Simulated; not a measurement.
# C2H3ClO (acetyl chloride) at BCCD(T)/cc-pVDZ

What is the electronic atomisation energy of C2H3ClO (acetyl chloride) at BCCD(T)/cc-pVDZ? 

The results are computed with an electronic-structure code.

76 further runs of the same task are left out: 76 set aside as unsound or not needed.

## Step 1: The system as given

The species is C2H3ClO (7 atoms), meant as a singlet with charge 0. As SMILES, `CC(=O)Cl`. The coordinates come from a PBE0-D4/def2-TZVP relaxation.

Bond lengths: C1–C2 1.491 Å, C2–O3 1.179 Å, C2–Cl4 1.794 Å, C1–H5 1.089 Å, C1–H6 1.091 Å, C1–H7 1.091 Å. Angles: C1–C2–O3 127.8°, C1–C2–Cl4 111.8°, O3–C2–Cl4 120.4°, C2–C1–H5 109.4°, C2–C1–H6 109.4°, C2–C1–H7 109.4°, H5–C1–H6 110.6°, H5–C1–H7 110.6°, H6–C1–H7 107.3°.

## Step 2: A single-point energy at BCCD(T)/cc-pVDZ

The input, job.yaml:

```yaml
crystal:
  periodic: [false, false, false]
  atoms:
    - symbol: C
      position_ang: [0.144710, 0.666770, 0.108700]
    - symbol: C
      position_ang: [0.017280, -0.815930, 0.021550]
    - symbol: O
      position_ang: [0.681540, -1.630880, 0.555040]
    - symbol: Cl
      position_ang: [-1.337090, -1.306820, -1.047030]
    - symbol: H
      position_ang: [0.973300, 0.921250, 0.767410]
    - symbol: H
      position_ang: [-0.788440, 1.089970, 0.484050]
    - symbol: H
      position_ang: [0.308710, 1.075650, -0.889730]
basis:
  gaussian:
    orbitals: cc-pVDZ
correlation:
  method: bccd_t
  frozen_orbitals: {C: 1, Cl: 5, H: 0, O: 1}
accuracy: high
scf:
  omitted_lower_state_checks: [cluster_reference, increment]
```

The run is started by

```sh
$ dft run job.yaml --threads 1 --pin off --max-ram 3480MiB --events-out events.jsonl --progress --plain --runs-dir runs
```

The program printed:

```text
Warning: RAYON_NUM_THREADS=1 ignored (pool sized by the plan → 1); use --threads N
Functional definition: HF
  name "HF"
  exchange = exact_x
  correlation = 0
these checks for a lower state are left out or cut short: cluster_reference, increment
1746 factors; integrals over basis functions are off by at most 3.8e-9 eV
mean field evaluation 1: about -16646.4692 eV, gradient 3.7e1 eV
mean field evaluation 2: about -16646.5878 eV, gradient 3.8e1 eV
mean field evaluation 4: about -16649.6652 eV, gradient 3.7e0 eV
mean field evaluation 8: about -16649.7391 eV, gradient 1.9e-1 eV
mean field -16649.73943142 eV, -611.8666385060 hartree, gradient 7.8e-8 eV, S^2 0.000000; 0 other end points of the search recorded, 0 dependent functions left out
8 core orbitals not correlated: weight in the atoms' cores, before any rotation towards them, 1.000 or more for the frozen orbitals, at most 0.000 for the correlated occupied ones
reference -16649.73943142 eV, -611.8666385060 hartree; 12, 12 occupied and 55, 55 virtual orbitals, 1746 factors
second order -16.07112080 eV of doubles, -0.00000000 eV of singles
cycle   1  -16.32331323 eV  change   -2.5e-1 eV  update   1.0e-1
cycle   2  -16.72411093 eV  change   -4.0e-1 eV  update   4.0e-2
cycle   3  -16.85453362 eV  change   -1.3e-1 eV  update   2.0e-2
cycle   4  -16.85220049 eV  change    2.3e-3 eV  update   5.9e-3
cycle   5  -16.84689159 eV  change    5.3e-3 eV  update   2.0e-3
cycle   6  -16.84661296 eV  change    2.8e-4 eV  update   8.4e-4
cycle   7  -16.84612726 eV  change    4.9e-4 eV  update   3.3e-4
cycle   8  -16.84590446 eV  change    2.2e-4 eV  update   1.2e-4
cycle   9  -16.84588992 eV  change    1.5e-5 eV  update   4.8e-5
cycle  10  -16.84588835 eV  change    1.6e-6 eV  update   1.5e-5
cycle  11  -16.84588064 eV  change    7.7e-6 eV  update   6.8e-6
cycle  12  -16.84588683 eV  change   -6.2e-6 eV  update   2.1e-6
cycle  13  -16.84588536 eV  change    1.5e-6 eV  update   7.3e-7
cycle  14  -16.84588625 eV  change   -8.8e-7 eV  update   3.0e-7
cycle  15  -16.84588628 eV  change   -3.5e-8 eV  update   9.7e-8
cycle  16  -16.84588625 eV  change    3.2e-8 eV  update   4.1e-8
cycle  17  -16.84588639 eV  change   -1.4e-7 eV  update   1.3e-7
cycle  18  -16.84588640 eV  change   -9.6e-9 eV  update   3.1e-8
cycle  19  -16.84588640 eV  change   -7.9e-9 eV  update   9.1e-9
cycle  20  -16.84588640 eV  change   2.7e-10 eV  update   3.1e-9
cycle  21  -16.84588640 eV  change   -1.2e-9 eV  update  8.8e-10
perturbative correction -0.58617805 eV, -0.0215416460 hartree
Total energy: -16667.17149588 eV, -612.5072550588 hartree
Checks for a lower state left out: cluster_reference, increment
```

It took 11 s on 1 thread of Arm Neoverse V2, shared host; peak memory 0.47 GiB.

## Step 3: The C atom, same level

The input, molecule.yaml:

```yaml
crystal:
  periodic: [false, false, false]
  atoms:
    - {symbol: C, position_ang: [0.000000, 0.000000, 0.000000]}
basis:
  gaussian:
    orbitals: cc-pVDZ
magnetization:
  spin_polarized: true
  initial_magnetization: 2
correlation:
  method: bccd_t
  frozen_orbitals: {C: 1}
accuracy: high
scf:
  omitted_lower_state_checks: [cluster_reference, increment]
```

Run the same way, it converges to -37.76037 Eh (log not shown).

## Step 4: The Cl atom at the same level

The input, run.yaml:

```yaml
crystal:
  periodic: [false, false, false]
  atoms:
    - {symbol: Cl, position_ang: [0.000000, 0.000000, 0.000000]}
basis:
  gaussian: {orbitals: cc-pVDZ}
magnetization: {spin_polarized: true, initial_magnetization: 1}
correlation: {method: bccd_t, frozen_orbitals: {Cl: 5}}
accuracy: high
scf: {omitted_lower_state_checks: [cluster_reference, increment]}
```

Run the same way, it converges to -459.59889 Eh (log not shown).

## Step 5: The H atom: a single-point energy at UHF/cc-pVDZ

The input, in.yaml:

```yaml
crystal:
  periodic: [false, false, false]
  atoms:
    - {symbol: H, position_ang: [0.000000, 0.000000, 0.000000]}
basis:
  gaussian:
    orbitals: cc-pVDZ
magnetization:
  spin_polarized: true
  initial_magnetization: 1
hamiltonian:
  xc: hf
accuracy: high
```

Run the same way, it converges to -0.49928 Eh (log not shown).

## Step 6: The O atom, same level

The input, run.yaml:

```yaml
crystal:
  periodic: [false, false, false]
  atoms:
    - {symbol: O, position_ang: [0.000000, 0.000000, 0.000000]}
basis:
  gaussian:
    orbitals: cc-pVDZ
total_charge: 0
magnetization:
  spin_polarized: true
  initial_magnetization: 2
correlation:
  method: bccd_t
  frozen_orbitals: {O: 1}
accuracy: high
scf:
  omitted_lower_state_checks: [cluster_reference, increment]
```

Run the same way, it converges to -74.90995 Eh (log not shown).

## Step 7: Outcome

At BCCD(T)/cc-pVDZ, 8 core orbitals frozen:

```
                                             quantity          value
                               molecule: total energy  -612.50726 Eh
molecule: correlation energy (8 core orbitals frozen)     -640.6 mEh
                             molecule: (T) correction     -21.54 mEh
                                 C atom: total energy   -37.76037 Eh
   C atom: correlation energy (1 core orbital frozen)      -73.8 mEh
                               C atom: (T) correction      -0.94 mEh
            C atom: ⟨S²⟩ of the reference determinant          2.006
                                Cl atom: total energy  -459.59889 Eh
 Cl atom: correlation energy (5 core orbitals frozen)     -127.7 mEh
                              Cl atom: (T) correction      -1.19 mEh
           Cl atom: ⟨S²⟩ of the reference determinant          0.756
                                 H atom: total energy    -0.49928 Eh
                                         H atom: ⟨S²⟩          0.750
                                 O atom: total energy   -74.90995 Eh
   O atom: correlation energy (1 core orbital frozen)     -117.8 mEh
                               O atom: (T) correction      -0.77 mEh
            O atom: ⟨S²⟩ of the reference determinant          2.004
                        electronic atomisation energy      26.663 eV
```

**Reading.** Taking the molecule apart into free atoms costs 26.66 eV (615 kcal/mol), before zero-point energy and without spin-orbit coupling. The triples (molecule) make up 3.4 % of the correlation energy. The triples (C atom) make up 1.3 % of the correlation energy. The triples (Cl atom) make up 0.9 % of the correlation energy. The triples (O atom) make up 0.7 % of the correlation energy.
